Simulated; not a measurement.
# Ta3C2: one candidate structure, part 2 of 4

Where does Ta3C2 go from the start given, anti-A-type sesquioxide type (P-3m1, No. 164)?

DFT r2SCAN, scalar-relativistic, plane waves, PAW.

### 3 Rough relaxation on the coarse mesh

File input.yaml:

```yaml
crystal:
  lattice:
    - [3.6092108671, 0.0, 0.0]
    - [-1.8046054336, 3.1256682985, 0.0]
    - [0.0, 0.0, 5.6153458415]
  atoms:
    - { symbol: Ta, position: [0.0, 0.0, 0.0] }
    - { symbol: Ta, position: [0.3333333333, 0.6666666667, 0.645] }
    - { symbol: Ta, position: [0.6666666667, 0.3333333333, 0.355] }
    - { symbol: C, position: [0.3333333333, 0.6666666667, 0.245] }
    - { symbol: C, position: [0.6666666667, 0.3333333333, 0.755] }
basis:
  ecutwfc: 500
kpoints:
  mp_grid: { grid: [6, 6, 4] }
hamiltonian:
  xc: r2scan
scf:
  occupations: { method: gaussian, width: 0.1 }
  lower_state_search: "off"
output:
  forces: true
  stress: true
  eigenvalues: true
relax:
  adjacent_minimum: "off"
  f_tol: 0.04
  max_steps: 70
  cell: { stress_tol: 0.4 }
```

Launch:

```console
$ dft run input.yaml --threads 1 --pin off --max-ram 3072MiB --backend cpu --events-out ev --progress --plain --runs-dir out
```

What it wrote:

```text
Warning: RAYON_NUM_THREADS=1 ignored (pool sized by the plan → 1); use --threads N
Engine: dft, aarch64-unknown-linux-gnu
Pseudopotentials: kind: paw
Pseudopotential: Ta, paw, valence charge 13, recommended cutoff 500 eV (meta_gga), Ta.paw
Pseudopotential: C, paw, valence charge 4, recommended cutoff 500 eV (meta_gga), C.paw
Functional definition: r2SCAN
  parameter k0 = 0.174
  parameter k1 = 0.065
  parameter a1 = 4.9479
  exchange = r2scan_x(k0 = k0, k1 = k1, a1 = a1)
  correlation = r2scan_c
Crystal: 5 atoms, lattice volume = 63.348 Å³
Basis set: ecut = 500 eV, 1641 PW (Γ), exchange–correlation on 108×108×180 points (64 copies of the dense FFT grid, shifted against one another)
Bands: 29, of which v1, the nominal top of the filled ones, is band 24 counted from 1 (23 counted from 0)
Symmetry: 12 space group operations
Space group: P-3m1 (ITA 164), of the structure as read, at distance tolerance 4.0e-5 Å
k-points: 24 of 144
Non-local potential: Ta, projectors of the file, l = 0: 3, l = 1: 2, l = 2: 2, l = 3: 1
Non-local potential: C, projectors of the file, l = 0: 2, l = 1: 2, l = 2: 1
PAW form: soft (Blöchl's): semilocal exchange-correlation on the pseudo side does not see the compensation charge
PAW frozen core: Ta, regenerated for the run's functional (the file was generated under x = pbe(κ = 0.804, μ = 0.2195149727645171), c = pbe(β = 0.06672455060314922))
PAW frozen core: C, regenerated for the run's functional (the file was generated under x = pbe(κ = 0.804, μ = 0.2195149727645171), c = pbe(β = 0.06672455060314922))
PAW one-centre angular grid: Ta, 590 points (default); XC on 160 Gauss nodes
PAW one-centre angular grid: C, 302 points (default); XC on 239 of its mesh's 2573 points in the sphere
Initial density: superposition of atomic densities (neutral atoms: chi_scale 0, normalization atom), corrected by the library's trained network
Initial wavefunctions: pseudopotential atomic-orbital guess
Functional: x = r2scan, c = r2scan; τ floored in thin density (d = 2e-4 eV/Å³)
SCF iter   1: F=-30336.017980 eV  HF=-30335.949041 eV  |F-HF|=6.89e-2  |Δ(HF+E_count)|=         —  Δρ=1.05e-2  dr2=9.12e-2  dr2_τ=3.16e-1  ethr=1.77e-3  ⟨swp⟩=5.8  Hψ=3096  notcnv=0
preconditioner: auto → Kerker (q_TF=auto, 2.596 Å⁻¹)  [metal: Δε(μ)=0.087 eV  Ē_g=7.558 eV  σ=0.100 eV  W_gap=0.39  n_scr=22 (ndim 8)  ℏωp=22.4 eV  f_vac=0.000  D(μ)=1.60/eV (n_scr^D=8)]
SCF iter   2: F=-30336.071014 eV  HF=-30336.070157 eV  |F-HF|=8.57e-4  |Δ(HF+E_count)|=   1.21e-1  Δρ=6.11e-3  dr2=1.84e-2  dr2_τ=2.31e-3  ethr=1.94e-4  ⟨swp⟩=2.0  Hψ=1368  notcnv=0  defer=20
SCF iter   3: F=-30336.074965 eV  HF=-30336.074322 eV  |F-HF|=6.43e-4  |Δ(HF+E_count)|=   4.16e-3  Δρ=2.28e-3  dr2=3.35e-3  dr2_τ=3.68e-4  ethr=3.92e-5  ⟨swp⟩=2.2  Hψ=976  notcnv=0  defer=20
SCF iter   4: F=-30336.075566 eV  HF=-30336.075496 eV  |F-HF|=6.93e-5  |Δ(HF+E_count)|=   1.17e-3  Δρ=5.87e-4  dr2=3.87e-4  dr2_τ=2.17e-5  ethr=7.14e-6  ⟨swp⟩=2.0  Hψ=1016  notcnv=0  defer=20
SCF iter   5: F=-30336.075696 eV  HF=-30336.075698 eV  |F-HF|=1.85e-6  |Δ(HF+E_count)|=   2.02e-4  Δρ=1.98e-4  dr2=5.10e-5  dr2_τ=3.16e-6  ethr=8.23e-7  ⟨swp⟩=2.0  Hψ=1050  notcnv=0  defer=20
SCF iter   6: F=-30336.075730 eV  HF=-30336.075729 eV  |F-HF|=1.27e-6  |Δ(HF+E_count)|=   3.06e-5  Δρ=5.26e-5  dr2=1.40e-6  dr2_τ=8.36e-8  ethr=1.09e-7  ⟨swp⟩=2.0  Hψ=1036  notcnv=0  defer=20
SCF iter   7: F=-30336.075730 eV  HF=-30336.075730 eV  |F-HF|=3.84e-8  |Δ(HF+E_count)|=   1.85e-6  Δρ=1.48e-5  dr2=2.64e-7  dr2_τ=1.13e-8  ethr=2.97e-9  ⟨swp⟩=2.0  Hψ=1102  notcnv=0  defer=20
SCF iter   8: F=-30336.075731 eV  HF=-30336.075731 eV  |F-HF|=5.42e-10  |Δ(HF+E_count)|=   1.26e-7  Δρ=4.30e-6  dr2=1.36e-8  dr2_τ=1.14e-9  ethr=2.13e-10  ⟨swp⟩=9.4  Hψ=3085  notcnv=0
SCF 1 converged in 8 iterations: F = -30336.075731 eV  dr2 = 1.36e-8
relax step   1: F+E_penalty+E_count = -30336.07573054 eV  Δ(F+E_penalty+E_count) = +0.000e0 eV  max|allowed force component| = 2.847e0 eV/Å  Δτ_max = 0.0000 Å  P = +8.551 GPa  Ω = 63.348 Å³  (8 SCF iters, dr2 threshold 1.00e-7 eV, accepted)
Crystal: 5 atoms, lattice volume = 65.941 Å³
Basis set: ecut = 500 eV, 1713 PW (Γ), exchange–correlation on 108×108×180 points (64 copies of the dense FFT grid, shifted against one another)
Initial density: handed on by an earlier stage of this run
Initial wavefunctions: those handed on with the density
iter 1 solved again at ethr=2.77e-3 eV; its pass at ethr=3.10e-3 eV (dr2=1.30e0 eV) is discarded
SCF iter   1: F=-30335.537265 eV  HF=-30336.234304 eV  |F-HF|=6.97e-1  |Δ(HF+E_count)|=         —  Δρ=2.20e-2  dr2=1.30e0  dr2_τ=1.34e0  ethr=2.77e-3  ⟨swp⟩=1.0  Hψ=4683  notcnv=0
preconditioner: auto → Kerker (q_TF=auto, 2.579 Å⁻¹)  [metal: Δε(μ)=0.064 eV  Ē_g=7.306 eV  σ=0.100 eV  W_gap=0.34  n_scr=22 (ndim 8)  ℏωp=21.9 eV  f_vac=0.000  D(μ)=2.46/eV (n_scr^D=22)]
SCF iter   2: F=-30336.514665 eV  HF=-30336.591773 eV  |F-HF|=7.71e-2  |Δ(HF+E_count)|=   3.57e-1  Δρ=9.34e-3  dr2=1.27e-1  dr2_τ=1.68e-2  ethr=2.77e-3  ⟨swp⟩=2.5  Hψ=1097  notcnv=0
preconditioner: auto → Resta (q_TF=auto, 2.579 Å⁻¹)  ε∞=9.9  [insulator: Δε(μ)=0.104 eV  Ē_g=7.344 eV  σ=0.100 eV  W_gap=0.53  n_scr=22 (ndim 8)  ℏωp=21.9 eV  f_vac=0.000  D(μ)=2.13/eV (n_scr^D=22)  ε∞_Penn≈9.9]
SCF iter   3: F=-30336.565108 eV  HF=-30336.589574 eV  |F-HF|=2.45e-2  |Δ(HF+E_count)|=   2.20e-3  Δρ=4.17e-3  dr2=3.39e-2  dr2_τ=1.35e-3  ethr=2.70e-4  ⟨swp⟩=1.6  Hψ=1000  notcnv=0  defer=1
SCF iter   4: F=-30336.585914 eV  HF=-30336.586086 eV  |F-HF|=1.72e-4  |Δ(HF+E_count)|=   3.49e-3  Δρ=9.37e-4  dr2=7.84e-4  dr2_τ=1.05e-4  ethr=7.22e-5  ⟨swp⟩=2.0  Hψ=1011  notcnv=0  defer=1
SCF iter   5: F=-30336.586130 eV  HF=-30336.586119 eV  |F-HF|=1.10e-5  |Δ(HF+E_count)|=   3.35e-5  Δρ=3.35e-4  dr2=6.09e-5  dr2_τ=1.11e-5  ethr=1.67e-6  ⟨swp⟩=2.0  Hψ=1091  notcnv=0  defer=1
SCF iter   6: F=-30336.586145 eV  HF=-30336.586144 eV  |F-HF|=1.04e-6  |Δ(HF+E_count)|=   2.50e-5  Δρ=7.22e-5  dr2=3.95e-6  dr2_τ=1.59e-7  ethr=1.30e-7  ⟨swp⟩=2.0  Hψ=1015  notcnv=0  defer=4
SCF iter   7: F=-30336.586147 eV  HF=-30336.586147 eV  |F-HF|=7.11e-8  |Δ(HF+E_count)|=   2.61e-6  Δρ=1.94e-5  dr2=3.00e-7  dr2_τ=6.17e-8  ethr=1.06e-9  ⟨swp⟩=9.1  Hψ=3611  notcnv=0
SCF 2 converged in 7 iterations: F = -30336.586147 eV  dr2 = 3.00e-7
relax step   2: F+E_penalty+E_count = -30336.58614698 eV  Δ(F+E_penalty+E_count) = -5.104e-1 eV  max|allowed force component| = 6.137e-1 eV/Å  Δτ_max = 0.0843 Å  P = -4.153 GPa  Ω = 65.941 Å³  energy of the carried Pulay correction = -8.736e-4 eV  (7 SCF iters, dr2 threshold 5.00e-7 eV, accepted)
Crystal: 5 atoms, lattice volume = 65.102 Å³
Basis set: ecut = 500 eV, 1631 PW (Γ), exchange–correlation on 108×108×180 points (64 copies of the dense FFT grid, shifted against one another)
iter 1 solved again at ethr=1.60e-4 eV; its pass at ethr=3.10e-3 eV (dr2=7.50e-2 eV) is discarded
SCF iter   1: F=-30336.768604 eV  HF=-30336.731411 eV  |F-HF|=3.72e-2  |Δ(HF+E_count)|=         —  Δρ=8.71e-3  dr2=7.49e-2  dr2_τ=1.43e-1  ethr=1.60e-4  ⟨swp⟩=1.0  Hψ=4703  notcnv=0
preconditioner: auto → Kerker (q_TF=auto, 2.584 Å⁻¹)  [metal: Δε(μ)=0.074 eV  Ē_g=7.485 eV  σ=0.100 eV  W_gap=0.36  n_scr=22 (ndim 8)  ℏωp=22.1 eV  f_vac=0.000  D(μ)=2.76/eV (n_scr^D=22)]
SCF iter   2: F=-30336.815691 eV  HF=-30336.818114 eV  |F-HF|=2.42e-3  |Δ(HF+E_count)|=   8.67e-2  Δρ=4.78e-3  dr2=1.50e-2  dr2_τ=9.31e-4  ethr=1.59e-4  ⟨swp⟩=2.8  Hψ=1346  notcnv=0
SCF iter   3: F=-30336.821224 eV  HF=-30336.821387 eV  |F-HF|=1.62e-4  |Δ(HF+E_count)|=   3.27e-3  Δρ=1.64e-3  dr2=2.08e-3  dr2_τ=1.19e-4  ethr=3.18e-5  ⟨swp⟩=2.2  Hψ=994  notcnv=0
SCF iter   4: F=-30336.821657 eV  HF=-30336.821704 eV  |F-HF|=4.72e-5  |Δ(HF+E_count)|=   3.18e-4  Δρ=4.02e-4  dr2=1.94e-4  dr2_τ=2.51e-5  ethr=4.42e-6  ⟨swp⟩=2.0  Hψ=1037  notcnv=0
SCF iter   5: F=-30336.821720 eV  HF=-30336.821718 eV  |F-HF|=1.57e-6  |Δ(HF+E_count)|=   1.36e-5  Δρ=1.67e-4  dr2=2.21e-5  dr2_τ=1.25e-6  ethr=4.14e-7  ⟨swp⟩=2.1  Hψ=968  notcnv=0
SCF iter   6: F=-30336.821724 eV  HF=-30336.821724 eV  |F-HF|=3.19e-7  |Δ(HF+E_count)|=   5.94e-6  Δρ=4.84e-5  dr2=1.97e-6  dr2_τ=4.33e-8  ethr=4.71e-8  ⟨swp⟩=2.0  Hψ=958  notcnv=0
SCF iter   7: F=-30336.821725 eV  HF=-30336.821725 eV  |F-HF|=4.16e-8  |Δ(HF+E_count)|=   1.17e-6  Δρ=1.38e-5  dr2=1.25e-7  dr2_τ=6.27e-9  ethr=1.06e-9  ⟨swp⟩=7.2  Hψ=3328  notcnv=0
SCF 3 converged in 7 iterations: F = -30336.821725 eV  dr2 = 1.25e-7
relax step   3: F+E_penalty+E_count = -30336.82172520 eV  Δ(F+E_penalty+E_count) = -2.356e-1 eV  max|allowed force component| = 9.549e-1 eV/Å  Δτ_max = 0.0380 Å  P = -1.784 GPa  Ω = 65.102 Å³  energy of the carried Pulay correction = -5.946e-4 eV  (7 SCF iters, dr2 threshold 5.00e-7 eV, accepted)
[... from here on, the SCF cycles and remarks between the steps are left out ...]
relax step   4: F+E_penalty+E_count = -30337.42732258 eV  Δ(F+E_penalty+E_count) = -6.056e-1 eV  max|allowed force component| = 1.412e0 eV/Å  Δτ_max = 0.1801 Å  P = +4.525 GPa  Ω = 62.698 Å³  energy of the carried Pulay correction = +2.245e-4 eV  (8 SCF iters, dr2 threshold 5.00e-7 eV, accepted)
relax step   5: F+E_penalty+E_count = -30338.13678150 eV  Δ(F+E_penalty+E_count) = -7.095e-1 eV  max|allowed force component| = 2.097e0 eV/Å  Δτ_max = 0.1186 Å  P = +6.537 GPa  Ω = 62.330 Å³  energy of the carried Pulay correction = +3.525e-4 eV  (7 SCF iters, dr2 threshold 5.00e-7 eV, accepted)
relax step   6: F+E_penalty+E_count = -30338.88289681 eV  Δ(F+E_penalty+E_count) = -7.461e-1 eV  max|allowed force component| = 4.835e-1 eV/Å  Δτ_max = 0.0452 Å  P = +8.257 GPa  Ω = 62.298 Å³  energy of the carried Pulay correction = +3.638e-4 eV  (7 SCF iters, dr2 threshold 5.00e-7 eV, accepted)
relax step   7: F+E_penalty+E_count = -30339.20754712 eV  Δ(F+E_penalty+E_count) = -3.247e-1 eV  max|allowed force component| = 5.430e-1 eV/Å  Δτ_max = 0.0348 Å  P = +4.401 GPa  Ω = 63.062 Å³  energy of the carried Pulay correction = +9.832e-5 eV  (7 SCF iters, dr2 threshold 5.00e-7 eV, accepted)
relax step   8: F+E_penalty+E_count = -30338.91039756 eV  Δ(F+E_penalty+E_count) = +2.971e-1 eV  max|allowed force component| = 2.326e0 eV/Å  Δτ_max = 0.1054 Å  P = -1.851 GPa  Ω = 65.588 Å³  energy of the carried Pulay correction = -7.568e-4 eV  (8 SCF iters, dr2 threshold 5.00e-7 eV, rejected (line search))
relax step   9: F+E_penalty+E_count = -30339.29104312 eV  Δ(F+E_penalty+E_count) = -8.350e-2 eV  max|allowed force component| = 6.890e-2 eV/Å  Δτ_max = 0.0154 Å  P = +0.852 GPa  Ω = 63.773 Å³  energy of the carried Pulay correction = -1.458e-4 eV  (9 SCF iters, accepted)
relax step  10: F+E_penalty+E_count = -30339.31410315 eV  Δ(F+E_penalty+E_count) = -2.306e-2 eV  max|allowed force component| = 1.550e-1 eV/Å  Δτ_max = 0.0011 Å  P = +0.371 GPa  Ω = 63.864 Å³  energy of the carried Pulay correction = -1.766e-4 eV  (6 SCF iters, dr2 threshold 5.00e-7 eV, accepted)
relax step  11: F+E_penalty+E_count = -30339.31651877 eV  Δ(F+E_penalty+E_count) = -2.416e-3 eV  max|allowed force component| = 3.670e-2 eV/Å  Δτ_max = 0.0067 Å  P = -0.424 GPa  Ω = 63.933 Å³  energy of the carried Pulay correction = -2.003e-4 eV  (6 SCF iters, dr2 threshold 5.00e-7 eV, accepted)
relax step  12: F+E_penalty+E_count = -30339.31673637 eV  Δ(F+E_penalty+E_count) = -2.176e-4 eV  max|allowed force component| = 3.281e-3 eV/Å  Δτ_max = 0.0009 Å  P = +0.019 GPa  Ω = 63.846 Å³  energy of the carried Pulay correction = -1.704e-4 eV  (5 SCF iters, dr2 threshold 5.00e-7 eV, accepted)
relax step  13: F+E_penalty+E_count = -30339.36297398 eV  Δ(F+E_penalty+E_count) = -4.624e-2 eV  max|allowed force component| = 7.863e-3 eV/Å  Δτ_max = 0.0000 Å  P = +0.677 GPa  Ω = 63.846 Å³  stress off target by 1.82e0 GPa  SCF on the basis re-selected at this cell (its energy is not comparable with the rows above)  (6 SCF iters)
relax step  14: F+E_penalty+E_count = -30339.36520785 eV  Δ(F+E_penalty+E_count) = -2.234e-3 eV  max|allowed force component| = 3.757e-3 eV/Å  Δτ_max = 0.0019 Å  P = +0.017 GPa  Ω = 63.982 Å³  energy of the carried Pulay correction = -4.950e-5 eV  (6 SCF iters, dr2 threshold 5.00e-7 eV, accepted)
iter 1 solved again at ethr=8.43e-8 eV; its pass at ethr=3.10e-3 eV (dr2=3.96e-5 eV) is discarded
SCF iter   1: F=-30339.365236 eV  HF=-30339.365231 eV  |F-HF|=5.36e-6  |Δ(HF+E_count)|=         —  Δρ=4.37e-5  dr2=9.03e-8  dr2_τ=1.05e-7  ethr=8.43e-8  ⟨swp⟩=3.8  Hψ=5127  notcnv=0
preconditioner: auto → Kerker (q_TF=auto, 2.592 Å⁻¹)  [metal: Δε(μ)=0.070 eV  Ē_g=7.919 eV  σ=0.100 eV  W_gap=0.37  n_scr=24 (ndim 8)  ℏωp=22.3 eV  f_vac=0.000  D(μ)=3.10/eV (n_scr^D=36)]
SCF iter   2: F=-30339.365236 eV  HF=-30339.365235 eV  |F-HF|=1.44e-6  |Δ(HF+E_count)|=   4.06e-6  Δρ=2.26e-5  dr2=3.68e-8  dr2_τ=9.69e-8  ethr=1.92e-10  ⟨swp⟩=2.5  Hψ=1294  notcnv=0
SCF iter   3: F=-30339.365236 eV  HF=-30339.365236 eV  |F-HF|=5.21e-9  |Δ(HF+E_count)|=   1.45e-6  Δρ=2.62e-6  dr2=4.34e-9  dr2_τ=1.48e-9  ethr=7.84e-11  ⟨swp⟩=2.0  Hψ=1173  notcnv=0
SCF iter   4: F=-30339.365236 eV  HF=-30339.365236 eV  |F-HF|=1.01e-8  |Δ(HF+E_count)|=   3.57e-9  Δρ=2.04e-6  dr2=1.18e-9  dr2_τ=7.20e-10  ethr=6.81e-12  ⟨swp⟩=5.7  Hψ=2488  notcnv=0
SCF 15 converged in 4 iterations: F = -30339.365236 eV  dr2 = 1.18e-9
relax step  15: F+E_penalty+E_count = -30339.36523623 eV  Δ(F+E_penalty+E_count) = -2.838e-5 eV  max|allowed force component| = 3.898e-3 eV/Å  Δτ_max = 0.0000 Å  P = +0.016 GPa  Ω = 63.982 Å³  stress off target by 1.55e-1 GPa  SCF on the basis re-selected at this cell (its energy is not comparable with the rows above)  (4 SCF iters)
basis re-selected at this cell: Δ(F+E_penalty+E_count) = -2.838e-5 eV, ΔP = -0.000 GPa vs the last step (what re-selecting the basis moved, of the pressure what is left beyond the Pulay correction that the steps carried, after the strain that the cell walked since its last selection, with what the two solves' SCF thresholds leave and, on support functions, any second-order correction that the steps lacked; it is no measure of the basis error at this ecutwfc). This SCF's stress stands 1.55e-1 GPa from its target on what of the cell is left free (relax.cell.stress_tol is 4.00e-1 GPa) and its largest allowed force component is 3.90e-3 eV/Å (relax.f_tol is 4.00e-2 eV/Å): within both
SCF converged after 4 iterations
Free energy (F): -30339.365236 eV
Harris-Foulkes:  -30339.365236 eV  (|F-HF|=1.01e-8)
Internal energy: -30339.349715 eV  (E = F + TS)
E sigma→0 (E₀):  -30339.357476 eV
Entropy (-TS):   -0.015521 eV (-3.104 meV/atom)
Fermi energy:    18.896317 eV
--- Per-component energies (eV) ---
  E_band       = -307.345534
  E_kinetic    = 1282.568088
  E_local      = -1835.482333  (includes V_loc(G=0)·N_el)
  E_nonlocal   = 96.449490
  E_hartree    = 642.289268
  E_xc         = -710.981762
  E_vxc        = -800.269970  (∫ρ·V_xc dr)
  E_paw        = -25470.796312  (= ΣΔE_a)
  E_vpaw       = -375.324493  (= ΣTr[D̂ρ^β])
  E_aug_tail   = 0.000235  (compensation charges beyond the density's cutoff)
  E_vtau       = 40.134991  (kinetic-family band-sum trace: ∫τ·v_τ [+ j·A + Jᵃ·Aᵃ] dr)
  E_ewald      = -4341.078001
  E_core_change = -2.318388  (= ΣΔE_core)
  E_smearing   = -0.015521  (= −TS)
  E_closure    = 0.000000  (closes the sum)
  Σ components = -30339.365236   (vs F -30339.365236, Δ=0.00e0)
--- Forces (eV/Å), atoms counted from 1 ---
  atom   1  Ta     0.00000000     0.00000000     0.00000000
  atom   2  Ta     0.00000000     0.00000000     0.00389790
  atom   3  Ta    -0.00000000    -0.00000000    -0.00389790
  atom   4  C      0.00000000     0.00000000     0.00139581
  atom   5  C     -0.00000000    -0.00000000    -0.00139581
  max |Σ_I F_I| component: 9.25e-18 eV/Å
--- Stress (GPa, compression-positive) ---
       -0.053611      -0.000000      -0.000000
       -0.000000      -0.053611       0.000000
       -0.000000       0.000000       0.155495
  P = ⅓ Tr σ = 0.0161 GPa (0.161 kbar)
--- Band table (eV; the first three rows and the last of 24) ---
  k-point 0: bands = ["-51.6745", "-50.9134", "-50.8867", "-17.7901", "-17.3296", "-17.3296", "-16.9942", "-16.5900", "-16.5900", "-16.5491", "-16.5402", "-16.5402", "4.0045", "6.2266", "10.3670", "13.8296", "13.8335", "13.8335", "15.5186", "15.5186", "15.9665", "18.1272", "18.1272", "18.4557", "20.4808", "20.4808", "20.8819", "21.1508", "21.1508"]
  k-point 1: bands = ["-51.6744", "-50.9138", "-50.8863", "-17.8053", "-17.3296", "-17.3296", "-16.9374", "-16.5914", "-16.5891", "-16.5891", "-16.5411", "-16.5411", "4.0830", "6.0681", "10.5555", "13.5399", "13.7945", "13.7945", "15.6311", "15.6311", "16.3876", "18.0922", "18.2268", "18.2268", "20.0734", "20.0734", "20.4029", "20.4029", "21.1285"]
  k-point 2: bands = ["-51.6744", "-50.9142", "-50.8859", "-17.8195", "-17.3297", "-17.3297", "-16.8624", "-16.6528", "-16.5882", "-16.5882", "-16.5420", "-16.5420", "4.1725", "5.9039", "10.7573", "13.2698", "13.7585", "13.7585", "15.7471", "15.7471", "17.0612", "17.4550", "18.3465", "18.3465", "19.7597", "19.7597", "20.0146", "20.0146", "21.3638"]
  k-point 23: bands = ["-51.6328", "-50.8601", "-50.8601", "-17.7679", "-17.7679", "-17.6252", "-17.0019", "-17.0019", "-16.9367", "-16.8907", "-16.6668", "-16.6668", "6.6006", "6.6006", "12.0372", "12.8048", "12.8048", "13.6438", "14.2317", "14.2317", "16.6276", "17.4879", "17.4879", "18.9457", "20.8004", "20.8004", "21.7565", "22.1041", "23.4390"]
--- Relaxed structure (13 steps of the walk, 12 accepted, 2 SCFs on fresh bases) ---
  F+E_penalty+E_count = -30339.36523623 eV   max|allowed force component| = 3.898e-3 eV/Å   (the final SCF, on the basis selected at the relaxed cell)
  cell:  # Å, volume = 63.9817 Å³
    - [3.132925668016453, 2.5057942774732793e-11, -2.4844068110177112e-33]
    - [-1.5664628340299276, 2.713193216658052, -2.4115456276204208e-17]
    - [3.4653800034102524e-28, -4.332405558866763e-17, 7.527053448753855]
  atoms:
    - { symbol: Ta, position: [-4.317809467021725e-35, -1.6713497643526202e-34, 2.471403934776589e-19] }
    - { symbol: Ta, position: [0.33333333333333337, 0.6666666666666666, 0.6678971182300169] }
    - { symbol: Ta, position: [0.6666666666666666, 0.33333333333333337, 0.3321028817699831] }
    - { symbol: C, position: [0.33333333333333337, 0.6666666666666666, 0.17476915225022963] }
    - { symbol: C, position: [0.6666666666666666, 0.33333333333333337, 0.8252308477497705] }
```

Hardware: 1 thread of Arm Neoverse V2, shared host; peak memory 0.51 GiB.

The steps of the relaxation:

| step | energy from step 1 (eV/cell) | largest force component (eV/Å) | pressure (GPa) | volume (Å³) |
| --- | --- | --- | --- | --- |
| 1 | 0.0000 | 2.8466 | 8.55 | 63.35 |
| 2 | -0.5104 | 0.6137 | -4.15 | 65.94 |
| 3 | -0.7460 | 0.9549 | -1.78 | 65.10 |
| 4 | -1.3516 | 1.4125 | 4.52 | 62.70 |
| 5 | -2.0611 | 2.0967 | 6.54 | 62.33 |
| 6 | -2.8072 | 0.4835 | 8.26 | 62.30 |
| 7 | -3.1318 | 0.5430 | 4.40 | 63.06 |
| 8 | -2.8347 | 2.3263 | -1.85 | 65.59 |
| 9 | -3.2153 | 0.0689 | 0.85 | 63.77 |
| 10 | -3.2384 | 0.1550 | 0.37 | 63.86 |
| 11 | -3.2408 | 0.0367 | -0.42 | 63.93 |
| 12 | -3.2410 | 0.0033 | 0.02 | 63.85 |
| 13 | -3.2872 | 0.0079 | 0.68 | 63.85 |
| 14 | -3.2895 | 0.0038 | 0.02 | 63.98 |
| 15 | -3.2895 | 0.0039 | 0.02 | 63.98 |

Step 1 is the start. Steps 13, 15 each repeat the geometry before them on a plane-wave basis chosen anew, so the energy can jump there without any move. Step 8 was tried and not accepted.

|  | before | after | change |
| --- | --- | --- | --- |
| a (Å) | 3.609 | 3.133 | -13.2 % |
| b (Å) | 3.609 | 3.133 | -13.2 % |
| c (Å) | 5.615 | 7.527 | +34.0 % |
| volume (Å³/atom) | 12.67 | 12.80 | +1.0 % |
| shortest distance (Å) | 2.173 | 2.162 | -0.5 % |
| space group (0.01 Å) | P-3m1 | P-3m1 | same |

Forces and stress were held to the start's 12 operations: a distortion of lower symmetry was not tested.

(Continued in part 3 of 4.)
